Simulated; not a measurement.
Here is an input file for C₂H₇FOSi₂, SMILES F/C=C/[SiH2]O[SiH3]. Write the same calculation for the Python package.

```yaml
crystal:
  periodic: [false, false, false]
  atoms:
    - { symbol: F, position_ang: [-3.0381, 1.6671, 0.652] }
    - { symbol: C, position_ang: [-1.9612, 0.8717, 0.7873] }
    - { symbol: C, position_ang: [-1.7008, -0.0855, -0.1023] }
    - { symbol: Si, position_ang: [-0.2851, -1.2301, -0.0409] }
    - { symbol: O, position_ang: [1.1286, -0.4817, 0.375] }
    - { symbol: Si, position_ang: [2.3115, 0.4256, -0.3386] }
    - { symbol: H, position_ang: [-1.396, 1.1312, 1.6726] }
    - { symbol: H, position_ang: [-2.3684, -0.2237, -0.9442] }
    - { symbol: H, position_ang: [-0.1225, -1.8788, -1.3628] }
    - { symbol: H, position_ang: [-0.566, -2.2904, 0.9544] }
    - { symbol: H, position_ang: [3.3209, 0.8061, 0.6783] }
    - { symbol: H, position_ang: [2.9639, -0.363, -1.4114] }
    - { symbol: H, position_ang: [1.7132, 1.6514, -0.9195] }
basis:
  gaussian: { orbitals: def2-SVP }
correlation:
  method: mp2
output:
  forces: true
```

Launched from the shell:
```console
$ dft run input.yaml --threads 1 --pin off --max-ram 4096MiB --backend cpu --events-out ev --progress --plain --runs-dir out
Engine: dft, x86_64-unknown-linux-gnu
Functional definition: HF
  exchange = exact_x
  correlation = 0
1237 factors; integrals over basis functions are off by at most 1.4e-3 eV
mean field evaluation 1: about -22626.4515 eV, gradient 4.0e1 eV
mean field evaluation 2: about -22626.5155 eV, gradient 4.0e1 eV
mean field evaluation 4: about -22630.3757 eV, gradient 4.2e0 eV
mean field evaluation 8: about -22630.4402 eV, gradient 3.5e-1 eV
mean field -22630.44074934 eV, -831.6533580745 hartree, gradient 1.6e-6 eV, S^2 0.000000; 0 other end points of the search recorded, 0 dependent functions left out
14 core orbitals not correlated: weight in the atoms' cores, before any rotation towards them, 1.000 or more for the frozen orbitals, at most 0.000 for the correlated occupied ones
reference -22630.44074934 eV, -831.6533580745 hartree; 18, 18 occupied and 95, 95 virtual orbitals, 1237 factors
second order -22.34062499 eV of doubles, -0.00000000 eV of singles
the calculation of the forces begins
mean field evaluation 16: about -22630.3653 eV, gradient 4.0e-1 eV
Total energy: -22652.78137433 eV, -832.4743608999 hartree
Atom 0 at    -3.038100     1.667100     0.652000 Å, force     0.186880    -0.043439     0.174102 eV/Å
Atom 1 at    -1.961200     0.871700     0.787300 Å, force    -0.905010     0.375314    -0.491215 eV/Å
Atom 2 at    -1.700800    -0.085500    -0.102300 Å, force     0.114844     0.085096    -0.074979 eV/Å
Atom 3 at    -0.285100    -1.230100    -0.040900 Å, force     0.264223    -1.016167     0.187328 eV/Å
Atom 4 at     1.128600    -0.481700     0.375000 Å, force     0.065678     0.026635     0.406536 eV/Å
Atom 5 at     2.311500     0.425600    -0.338600 Å, force     0.366836     0.251042    -0.125503 eV/Å
Atom 6 at    -1.396000     1.131200     1.672600 Å, force     0.351701     0.001512     0.300848 eV/Å
Atom 7 at    -2.368400    -0.223700    -0.944200 Å, force    -0.511224     0.239931    -0.205163 eV/Å
Atom 8 at    -0.122500    -1.878800    -1.362800 Å, force    -0.069054     0.050830    -0.101141 eV/Å
Atom 9 at    -0.566000    -2.290400     0.954400 Å, force     0.137741    -0.013358     0.034994 eV/Å
Atom 10 at     3.320900     0.806100     0.678300 Å, force    -0.084897    -0.037958    -0.058843 eV/Å
Atom 11 at     2.963900    -0.363000    -1.411400 Å, force     0.019641     0.057947    -0.015268 eV/Å
Atom 12 at     1.713200     1.651400    -0.919500 Å, force     0.062641     0.022616    -0.031696 eV/Å
Dipole moment:     0.109831     0.001279    -0.022939 e Å
```

Notebook, run cell by cell (the value of a cell's last expression is shown):

```python
import dft
import numpy as np
import pandas as pd
```

```python
deck = {
    "crystal": {
        "periodic": [False, False, False],
        "atoms": [
            {"symbol": "F", "position_ang": [-3.0381, 1.6671, 0.652]},
            {"symbol": "C", "position_ang": [-1.9612, 0.8717, 0.7873]},
            {"symbol": "C", "position_ang": [-1.7008, -0.0855, -0.1023]},
            {"symbol": "Si", "position_ang": [-0.2851, -1.2301, -0.0409]},
            {"symbol": "O", "position_ang": [1.1286, -0.4817, 0.375]},
            {"symbol": "Si", "position_ang": [2.3115, 0.4256, -0.3386]},
            {"symbol": "H", "position_ang": [-1.396, 1.1312, 1.6726]},
            {"symbol": "H", "position_ang": [-2.3684, -0.2237, -0.9442]},
            {"symbol": "H", "position_ang": [-0.1225, -1.8788, -1.3628]},
            {"symbol": "H", "position_ang": [-0.566, -2.2904, 0.9544]},
            {"symbol": "H", "position_ang": [3.3209, 0.8061, 0.6783]},
            {"symbol": "H", "position_ang": [2.9639, -0.363, -1.4114]},
            {"symbol": "H", "position_ang": [1.7132, 1.6514, -0.9195]},
        ],
    },
    "basis": {"gaussian": {"orbitals": "def2-SVP"}},
    "correlation": {"method": "mp2"},
    "output": {"forces": True},
}
session = dft.Session.from_dict(deck)
r = session.plan(threads=1).execute().report

for key in ("converged", "free_energy_ev", "reference_energy_ev", "n_frozen", "n_occupied", "n_virtual"):
    print(f"{key:22s} {r[key]}")
symbols = ["F", "C", "C", "Si", "O", "Si", "H", "H", "H", "H", "H", "H", "H"]
print("correlation energy", round(r["free_energy_ev"] - r["reference_energy_ev"], 5), "eV")
cluster = r["correlation"].get("coupled_cluster")
if cluster:
    print("cycles", cluster["cycles"], " T1 diagnostic", round(cluster["t1_diagnostic"], 4), " largest double", round(cluster["largest_double"], 4))
```

    converged              True
    free_energy_ev         -22652.781374330018
    reference_energy_ev    -22630.440749338428
    n_frozen               14
    n_occupied             [18, 18]
    n_virtual              [95, 95]
    correlation energy -22.34062 eV

```python
print("forces (eV/A)")
for symbol, f in zip(symbols, r["forces_ev_ang"]):
    print(f"  {symbol:2s} {f[0]:9.4f} {f[1]:9.4f} {f[2]:9.4f}")
charges = r["charge_distribution"]
table = pd.DataFrame({"atom": symbols, "mulliken": charges["mulliken_charges_e"], "lowdin": charges["lowdin_charges_e"]})
print(table.round(3).to_string())
print("dipole (e A):", np.round(charges["dipole_moment_e_ang"], 4) + 0.0)
```

    forces (eV/A)
      F     0.1869   -0.0434    0.1741
      C    -0.9050    0.3753   -0.4912
      C     0.1148    0.0851   -0.0750
      Si    0.2642   -1.0162    0.1873
      O     0.0657    0.0266    0.4065
      Si    0.3668    0.2510   -0.1255
      H     0.3517    0.0015    0.3008
      H    -0.5112    0.2399   -0.2052
      H    -0.0691    0.0508   -0.1011
      H     0.1377   -0.0134    0.0350
      H    -0.0849   -0.0380   -0.0588
      H     0.0196    0.0579   -0.0153
      H     0.0626    0.0226   -0.0317
       atom  mulliken  lowdin
    0     F    -0.245   0.058
    1     C     0.284   0.021
    2     C    -0.394  -0.226
    3    Si     0.864   0.374
    4     O    -0.670  -0.097
    5    Si     0.771   0.391
    6     H     0.047   0.000
    7     H     0.077   0.029
    8     H    -0.151  -0.107
    9     H    -0.145  -0.107
    10    H    -0.145  -0.109
    11    H    -0.147  -0.112
    12    H    -0.149  -0.114
    dipole (e A): [ 0.1098  0.0013 -0.0229]

Reading the output:
- Total energies depend on the basis set; only differences at equal settings carry meaning.
- The geometry is a force-field or estimated start, not a minimum of this method, and the basis set is short of its limit.
- The Löwdin charges here are taken after orthogonalising the functions within each atom; they differ from plain Löwdin charges, and their signs can be unphysical.
- The whole script took 8.4 s on 1 thread of AMD EPYC 7B13 (Zen 3), with other jobs on the host, peak memory 0.44 GiB.

(Lines on the test bed's own set-up are left out of the output.)
